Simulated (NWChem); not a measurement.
# One shape, several levels: SiHBr2ClO (SMILES O[Si](Cl)(Br)Br)

Aim: a comparison of 4 runs (HF/STO-3G, HF/3-21G, B3LYP/6-31G*) of SiHBr2ClO. 

The results are computed with NWChem 7.3.0.

## 1. The molecule

The species is SiHBr2ClO (6 atoms), meant as a singlet with charge 0. As SMILES, `O[Si](Cl)(Br)Br`. Geometry: relaxed at PBE0-D4/def2-TZVP. This is one conformer, not always the lowest.

Bond lengths: O1–Si2 1.619 Å, Si2–Cl3 2.034 Å, Si2–Br4 2.201 Å, Si2–Br5 2.184 Å, O1–H6 0.960 Å. Angles: O1–Si2–Cl3 111.2°, O1–Si2–Br4 110.9°, O1–Si2–Br5 106.5°, Cl3–Si2–Br4 107.8°, Cl3–Si2–Br5 109.9°, Br4–Si2–Br5 110.6°, Si2–O1–H6 118.1°.

## 2. Energy and forces at HF/STO-3G (run 1)

input.nw reads:

```
start input
title "Br2ClHOSi gradient"
memory 2200 mb
geometry units angstrom noautosym nocenter noautoz
O       -0.771800       0.353900       1.054200
Si       0.195000       0.064300      -0.211400
Cl       1.885300      -0.909500       0.363200
Br      -0.824500      -1.184700      -1.709700
Br       0.709500       2.010700      -1.056800
H       -1.151400      -0.398700       1.514200
end
basis spherical bse
* library STO-3G
end
scf
thresh 1e-08
maxiter 80
print medium
end
task scf gradient
```

Run with:

```
$ nwchem input.nw > input.out
```

Log:

```text
[...]
  functions       =    60
[...]
  wavefunction    = RHF
[...]
         Total SCF energy =  -5904.110627758241
      One-electron energy =  -9926.899126670809
      Two-electron energy =   3185.018223378963
 Nuclear repulsion energy =    837.770275533604
        Time for solution =     12.6s
[...]
                         RHF ENERGY GRADIENTS
    atom               coordinates                        gradient
                 x          y          z           x          y          z
   1 O      -1.458491   0.668774   1.992149    0.002024  -0.031017  -0.006422
   2 Si      0.368497   0.121509  -0.399488    0.017713  -0.002989   0.021752
   3 Cl      3.562700  -1.718706   0.686348   -0.024579   0.014179  -0.010294
   4 Br     -1.558079  -2.238758  -3.230865    0.001245   0.002068   0.001037
   5 Br      1.340761   3.799672  -1.997062   -0.001528  -0.005544   0.000419
   6 H      -2.175831  -0.753434   2.861423    0.005124   0.023302  -0.006491
[...]
```

It took 17 s on 1 thread of Intel Xeon Platinum 8375C at 2.90GHz (Ice Lake), shared host; peak memory 0.1 GiB.

## 3. Energy and gradient at HF/3-21G (run 2)

br2clhosi.nw reads:

```
START br2clhosi
memory stack 880 mb heap 220 mb global 1100 mb

GEOMETRY units angstroms noautosym nocenter noautoz
  O       -0.771800       0.353900       1.054200
  Si       0.195000       0.064300      -0.211400
  Cl       1.885300      -0.909500       0.363200
  Br      -0.824500      -1.184700      -1.709700
  Br       0.709500       2.010700      -1.056800
  H       -1.151400      -0.398700       1.514200
END

BASIS spherical bse
  * library 3-21G
END

SCF
  thresh 1e-08
  maxiter 80
END

TASK scf gradient
```

Run with:

```
$ nwchem br2clhosi.nw > br2clhosi.out
```

Log:

```text
[...]
  functions       =    81
[...]
  wavefunction    = RHF
[...]
         Total SCF energy =  -5939.965423971144
      One-electron energy =  -9946.488592559712
      Two-electron energy =   3168.752893054964
 Nuclear repulsion energy =    837.770275533604
        Time for solution =      8.6s
[...]
                         RHF ENERGY GRADIENTS
    atom               coordinates                        gradient
                 x          y          z           x          y          z
   1 O      -1.458491   0.668774   1.992149    0.012792   0.005531  -0.017869
   2 Si      0.368497   0.121509  -0.399488    0.007663  -0.016289   0.013682
   3 Cl      3.562700  -1.718706   0.686348   -0.037487   0.022146  -0.014879
   4 Br     -1.558079  -2.238758  -3.230865    0.015524   0.018961   0.020695
   5 Br      1.340761   3.799672  -1.997062   -0.007915  -0.028248   0.011351
   6 H      -2.175831  -0.753434   2.861423    0.009424  -0.002101  -0.012980
[...]
```

Wall time 13 s (1 thread of Intel Xeon Platinum 8375C at 2.90GHz (Ice Lake), shared host); peak memory 0.1 GiB.

## 4. Energy and forces at B3LYP/6-31G(d) (spherical functions) (run 3)

run.py reads:

```python
from ase import Atoms
from ase.calculators.nwchem import NWChem

molecule = Atoms(['O', 'Si', 'Cl', 'Br', 'Br', 'H'], positions=[
    [-0.771800, 0.353900, 1.054200],
    [0.195000, 0.064300, -0.211400],
    [1.885300, -0.909500, 0.363200],
    [-0.824500, -1.184700, -1.709700],
    [0.709500, 2.010700, -1.056800],
    [-1.151400, -0.398700, 1.514200],
])

calc = NWChem(
    label='m1',
    theory='dft',
    memory='2200 mb',
    basis='6-31G*',
    basispar='spherical bse',
    dft={'xc': 'b3lyp', 'mult': '1', 'grid': 'fine', 'convergence': 'energy 1e-08', 'iterations': '100', 'mulliken': None},
)
molecule.calc = calc

forces = molecule.get_forces()
print(f"energy = {molecule.get_potential_energy():.6f} eV")
print("forces (eV/A):")
for s, f in zip(molecule.symbols, forces):
    print(f"{s:2s} {f[0]:10.5f} {f[1]:10.5f} {f[2]:10.5f}")
print("dipole (e A):", molecule.get_dipole_moment().round(4))
```

Run with:

```
$ export ASE_NWCHEM_COMMAND="nwchem PREFIX.nwi > PREFIX.nwo"
$ python run.py
```

Log:

```text
energy = -162545.537762 eV
forces (eV/A):
O    -0.26657    0.47668    0.38603
Si    0.13128   -0.00206   -0.34993
Cl    0.48491   -0.27809    0.19489
Br   -0.24369   -0.28334   -0.32879
Br    0.10228    0.43482   -0.16080
H    -0.20821   -0.34802    0.25860
dipole (e A): [-0.2108 -0.2084  0.2264]
```

The calculator wrote m1.nwi:

```
title "m1"

permanent_dir m1

scratch_dir m1

start m1

geometry units angstrom nocenter noautosym noautoz
  O  -7.7180000000000004e-01 3.5389999999999999e-01 1.0542000000000000e+00
  Si 1.9500000000000001e-01 6.4299999999999996e-02 -2.1140000000000000e-01
  Cl 1.8853000000000000e+00 -9.0949999999999998e-01 3.6320000000000002e-01
  Br -8.2450000000000001e-01 -1.1847000000000001e+00 -1.7097000000000000e+00
  Br 7.0950000000000002e-01 2.0106999999999999e+00 -1.0568000000000000e+00
  H  -1.1514000000000000e+00 -3.9870000000000000e-01 1.5142000000000000e+00
end

memory 2200 mb

basis spherical bse noprint
   * library 6-31G*
end

dft
  xc b3lyp
  mult 1
  grid fine
  convergence energy 1e-08
  iterations 100
  mulliken
end

task dft gradient
```

m1.nwo:

```text
Northwest Computational Chemistry Package (NWChem) 7.3.0
             --------------------------------------------------------

           Job information
           ---------------

    nwchem branch   = 7.3.0
    use scalapack   = T
    input           = m1.nwi
    prefix          = m1.
    data base       = m1/m1.db
    status          = startup
    nproc           =        1

           Memory information
           ------------------

[... 5 lines left out ...]
    hardfail = no
[... 105 lines left out ...]
  convergence criterion.
[... 44 lines left out ...]
          Spatial weights used:  Erf1
[... 32 lines left out ...]
 1-e energy   =   -9974.271204
[... 44 lines left out ...]
           Coulomb energy =     3405.582733807353
[... 884 lines left out ...]
          Convergence on density requested:  1.00D-05
[... 30 lines left out ...]
          total energy or number of iterations.
[... 37 lines left out ...]
                 ----------------------------------------
                 |  Time  |  1-e(secs)   |  2-e(secs)   |
                 ----------------------------------------
                 |  CPU   |       0.03   |      31.35   |
                 ----------------------------------------
                 |  WALL  |       0.03   |      31.35   |
                 ----------------------------------------

 Task  times  cpu:      109.4s     wall:      109.4s
 Total times  cpu:      109.5s     wall:      109.5s
```

It took 1.9 min on 1 thread of Intel Xeon Platinum 8375C at 2.90GHz (Ice Lake), shared host; peak memory 0.13 GiB.

## 5. Energy and gradient at B3LYP/6-31G(d) (Cartesian functions) (run 4)

m1.nw reads:

```
start m1
memory 2200 mb
charge 0

geometry noautosym nocenter noautoz
O       -0.771800       0.353900       1.054200
Si       0.195000       0.064300      -0.211400
Cl       1.885300      -0.909500       0.363200
Br      -0.824500      -1.184700      -1.709700
Br       0.709500       2.010700      -1.056800
H       -1.151400      -0.398700       1.514200
end

basis "ao basis" cartesian
* library 6-31G*
end

dft
xc b3lyp
mult 1
grid fine
convergence energy 1e-08
maxiter 100
mulliken
noprint "final vectors analysis"
end

task dft gradient
```

Run with:

```
$ nwchem m1.nw > m1.out
```

Log:

```text
[...]
          Wavefunction type:  closed shell.
          No. of atoms     :     6
          No. of electrons :   110
[...]
          Charge           :     0
          Spin multiplicity:     1
[...]
          AO basis - number of functions:   125
[...]
              XC Information
              --------------
                         B3LYP Method XC Potential
                     Hartree-Fock (Exact) Exchange  0.200
                        Slater Exchange Functional  0.800 local
                    Becke 1988 Exchange Functional  0.720 non-local
              Lee-Yang-Parr Correlation Functional  0.810
                  VWN I RPA Correlation Functional  0.190 local
[...]
 d= 0,ls=0.0,diis     1  -5973.3464575126 -6.81D+03  1.56D-02  3.39D+00     8.1
[...]
 d= 0,ls=0.0,diis    10  -5973.4615590493 -2.67D-09  2.81D-07  2.42D-09    54.6
         Total DFT energy =    -5973.461559049288
      One electron energy =    -9975.466446899445
           Coulomb energy =     3405.145963495033
    Exchange-Corr. energy =     -240.911351178480
 Nuclear repulsion energy =      837.770275533604
[...]
  wavefunction    = closed shell
                         DFT ENERGY GRADIENTS
    atom               coordinates                        gradient
                 x          y          z           x          y          z
   1 O      -1.458491   0.668774   1.992149    0.004937  -0.009158  -0.007212
   2 Si      0.368497   0.121509  -0.399488   -0.002058  -0.000038   0.005933
   3 Cl      3.562700  -1.718706   0.686348   -0.009578   0.005532  -0.003826
   4 Br     -1.558079  -2.238758  -3.230865    0.004886   0.005770   0.006684
   5 Br      1.340761   3.799672  -1.997062   -0.002113  -0.008829   0.003314
   6 H      -2.175831  -0.753434   2.861423    0.003926   0.006722  -0.004893
[...]
```

Wall time 86 s (1 thread of Intel Xeon Platinum 8375C at 2.90GHz (Ice Lake), shared host); peak memory 0.13 GiB.

## 6. The series

```
run                               level  iteration cap  module   energy (Eh)  dipole moment (D)  HOMO energy (eV)  LUMO energy (eV)  wall time
  1                           HF/STO-3G             80     scf  -5904.110628               2.12             -9.29              6.42       17 s
  2                            HF/3-21G             80     scf  -5939.965424               2.24            -11.77              2.53       13 s
  3  B3LYP/6-31G* (spherical functions)            100     dft  -5973.438384               1.79             -8.36             -1.02    1.9 min
  4  B3LYP/6-31G* (Cartesian functions)            100     dft  -5973.461559               1.78                 –                 –       86 s
```

## 7. What came out

| quantity | value |
| --- | --- |
| run 4: total energy | -5973.46156 Eh |
| run 4: dipole moment | 1.78 D |
| run 4: largest force on an atom | 0.651 eV/Å |

**Reading.** The dipole moment (its size) runs from 1.78 D (B3LYP/6-31G*) to 2.24 D (HF/3-21G). The two ends differ in method and basis. Over runs 1, 2, 3 the HOMO–LUMO gap runs from 7.34 eV (B3LYP/6-31G*) to 15.71 eV (HF/STO-3G). In run 1 the basis is minimal, so the values are rough. All runs together took 3.8 min, the longest 1.9 min.
